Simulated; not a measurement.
**Molecular dynamics of Ca4Mg3C8O24, charge -2**

The input (input.yaml):

```yaml
accuracy: low
crystal:
  lattice:
    - [-4.854969, -2.803018, 5.38734]
    - [4.854969, -2.803018, 5.38734]
    - [0.0, 5.606035, 5.38734]
  atoms:
    - { symbol: Ca, position: [0.0, 0.0, 0.0] }
    - { symbol: Mg, position: [0.5, 0.5, 0.5] }
    - { symbol: C, position: [0.24293, 0.24293, 0.24293] }
    - { symbol: C, position: [0.75707, 0.75707, 0.75707] }
    - { symbol: O, position: [0.61997, 0.38562, 0.72617] }
    - { symbol: O, position: [0.72617, 0.61997, 0.38562] }
    - { symbol: O, position: [0.38562, 0.72617, 0.61997] }
    - { symbol: O, position: [0.38003, 0.61438, 0.27383] }
    - { symbol: O, position: [0.27383, 0.38003, 0.61438] }
    - { symbol: O, position: [0.61438, 0.27383, 0.38003] }
    - { symbol: Ca, position: [0.5, 0.5, 0.0] }
    - { symbol: Mg, position: [0.0, 0.0, 0.5] }
    - { symbol: C, position: [0.74293, 0.74293, 0.24293] }
    - { symbol: C, position: [0.25707, 0.25707, 0.75707] }
    - { symbol: O, position: [0.11997, 0.88562, 0.72617] }
    - { symbol: O, position: [0.22617, 0.11997, 0.38562] }
    - { symbol: O, position: [0.88562, 0.22617, 0.61997] }
    - { symbol: O, position: [0.88003, 0.11438, 0.27383] }
    - { symbol: O, position: [0.77383, 0.88003, 0.61438] }
    - { symbol: O, position: [0.11438, 0.77383, 0.38003] }
    - { symbol: Ca, position: [0.5, 0.0, 0.5] }
    - { symbol: C, position: [0.74293, 0.24293, 0.74293] }
    - { symbol: C, position: [0.25707, 0.75707, 0.25707] }
    - { symbol: O, position: [0.11997, 0.38562, 0.22617] }
    - { symbol: O, position: [0.22617, 0.61997, 0.88562] }
    - { symbol: O, position: [0.88562, 0.72617, 0.11997] }
    - { symbol: O, position: [0.88003, 0.61438, 0.77383] }
    - { symbol: O, position: [0.77383, 0.38003, 0.11438] }
    - { symbol: O, position: [0.11438, 0.27383, 0.88003] }
    - { symbol: Ca, position: [0.0, 0.5, 0.5] }
    - { symbol: Mg, position: [0.5, 0.0, 0.0] }
    - { symbol: C, position: [0.24293, 0.74293, 0.74293] }
    - { symbol: C, position: [0.75707, 0.25707, 0.25707] }
    - { symbol: O, position: [0.61997, 0.88562, 0.22617] }
    - { symbol: O, position: [0.72617, 0.11997, 0.88562] }
    - { symbol: O, position: [0.38562, 0.22617, 0.11997] }
    - { symbol: O, position: [0.38003, 0.11438, 0.77383] }
    - { symbol: O, position: [0.27383, 0.88003, 0.11438] }
    - { symbol: O, position: [0.61438, 0.77383, 0.88003] }
total_charge: -2
basis:
  ecutwfc: 420.0
kpoints:
  mp_grid: { grid: [1, 1, 1] }
hamiltonian:
  xc: pbe
scf:
  occupations: { method: fermi_dirac, width: 0.05 }
  lower_state_search: "off"
md:
  timestep: 1
  n_steps: 180
  ensemble: nvt_langevin
  temperature: 500.0
  initial_velocities: maxwell_boltzmann
  seed: 387773
  friction: 0.005
```

Command:

```bash
$ dft run input.yaml --threads 1 --pin off --max-ram 3072MiB --backend cpu --events-out ev --progress --plain --runs-dir out
```

It starts from an unrelaxed structure (largest force component 2.86 eV/Å).

Output, in part (step lines):

```
md step     0: t =     0.00 fs  T =   487.2 K  F+E_penalty+E_count = -28673.11072282 eV  E_kin = 2.455940 eV  (10 SCF iters)
md step     1: t =     1.00 fs  T =   489.1 K  F+E_penalty+E_count = -28673.11286927 eV  E_kin = 2.465786 eV  (9 SCF iters)
md step     2: t =     2.00 fs  T =   480.7 K  F+E_penalty+E_count = -28673.10113850 eV  E_kin = 2.423153 eV  (9 SCF iters)
md step     3: t =     3.00 fs  T =   489.3 K  F+E_penalty+E_count = -28673.05992542 eV  E_kin = 2.466658 eV  (9 SCF iters)
md step     4: t =     4.00 fs  T =   482.3 K  F+E_penalty+E_count = -28672.97350072 eV  E_kin = 2.431437 eV  (9 SCF iters)
md step     5: t =     5.00 fs  T =   455.2 K  F+E_penalty+E_count = -28672.84406527 eV  E_kin = 2.294662 eV  (6 SCF iters)
md step     6: t =     6.00 fs  T =   430.5 K  F+E_penalty+E_count = -28672.68053414 eV  E_kin = 2.170396 eV  (7 SCF iters)
md step     7: t =     7.00 fs  T =   383.7 K  F+E_penalty+E_count = -28672.50414957 eV  E_kin = 1.934450 eV  (6 SCF iters)
[... lines left out ...]
```

The steps, from the saved trajectory:

| time (fs) | T (K) | potential energy less start (eV) |
| --- | --- | --- |
| 0.0 | 487 | 0.000 |
| 6.0 | 431 | 0.430 |
| 12.0 | 381 | 0.739 |
| 18.0 | 388 | 0.707 |
| 24.0 | 379 | 0.910 |
| 30.0 | 340 | 1.238 |
| 36.0 | 326 | 1.364 |
| 42.0 | 368 | 1.191 |
| 48.0 | 424 | 0.682 |
| 54.0 | 365 | 0.991 |
| 60.0 | 378 | 1.050 |
| 66.0 | 408 | 1.031 |
| 72.0 | 364 | 1.143 |
| 78.0 | 441 | 0.750 |
| 84.0 | 361 | 1.341 |
| 90.0 | 458 | 0.885 |
| 96.0 | 405 | 1.045 |
| 102.0 | 388 | 1.234 |
| 108.0 | 400 | 1.256 |
| 114.0 | 374 | 1.346 |
| 120.0 | 474 | 0.944 |
| 126.0 | 452 | 1.231 |
| 132.0 | 448 | 1.135 |
| 138.0 | 398 | 1.411 |
| 144.0 | 497 | 1.011 |
| 150.0 | 417 | 1.474 |
| 156.0 | 386 | 1.539 |
| 162.0 | 425 | 1.348 |
| 168.0 | 415 | 1.227 |
| 174.0 | 446 | 0.984 |
| 180.0 | 421 | 1.285 |

All steps were run. The mean temperature of the second half is 15 % below the set value. A run of 0.18 ps of so small a system gives no equilibrium averages. Limits of this set-up: coarse k mesh, low accuracy level, charged cell in a uniform background, uncorrected.

Mean squared displacements from the first frame to the last, about the centre of mass: Ca 0.04 Å², Mg 0.02 Å², C 0.02 Å², O 0.07 Å².

Last frame:

```xyz
39
Lattice="-4.8550 -2.8030 5.3873 4.8550 -2.8030 5.3873 0.0000 5.6060 5.3873" Properties=species:S:1:pos:R:3
Ca -0.005 0.064 -0.079
Mg 0.113 0.150 8.266
C 0.086 0.231 3.983
C 0.025 0.064 12.110
O -1.140 1.283 9.375
O -0.408 -1.498 9.312
O 1.848 0.351 9.461
O 1.154 -1.262 7.031
O 0.708 1.735 6.897
O -1.674 -0.357 6.831
Ca 0.081 -2.723 5.438
Mg -0.040 2.914 2.636
C -0.119 -2.753 9.487
C 0.007 2.847 6.799
O 3.836 1.405 9.239
O -0.385 1.463 4.070
O -3.009 0.307 9.308
O -3.837 -1.225 6.924
O 0.623 -1.136 12.182
O 3.134 -0.252 6.919
Ca -2.331 1.157 5.261
C -2.394 1.388 9.327
C 2.411 -1.369 6.941
O 1.244 -0.027 4.057
O 2.005 2.568 9.736
O -0.994 -3.510 9.848
O -1.163 0.213 11.838
O -2.196 -2.586 6.529
O 0.486 4.000 6.723
Ca 2.544 1.329 5.417
Mg -2.309 -1.412 2.675
C 2.536 1.475 9.448
C -2.510 -1.420 6.836
O 1.222 -3.124 9.286
O -2.916 2.535 9.298
O -0.790 -0.713 3.800
O -1.304 2.744 6.870
O 3.040 -2.506 6.880
O 0.834 1.081 12.378
```

Time of the run: 12 min on 1 thread of Arm Neoverse V2, on a shared host, peak memory 0.56 GiB.
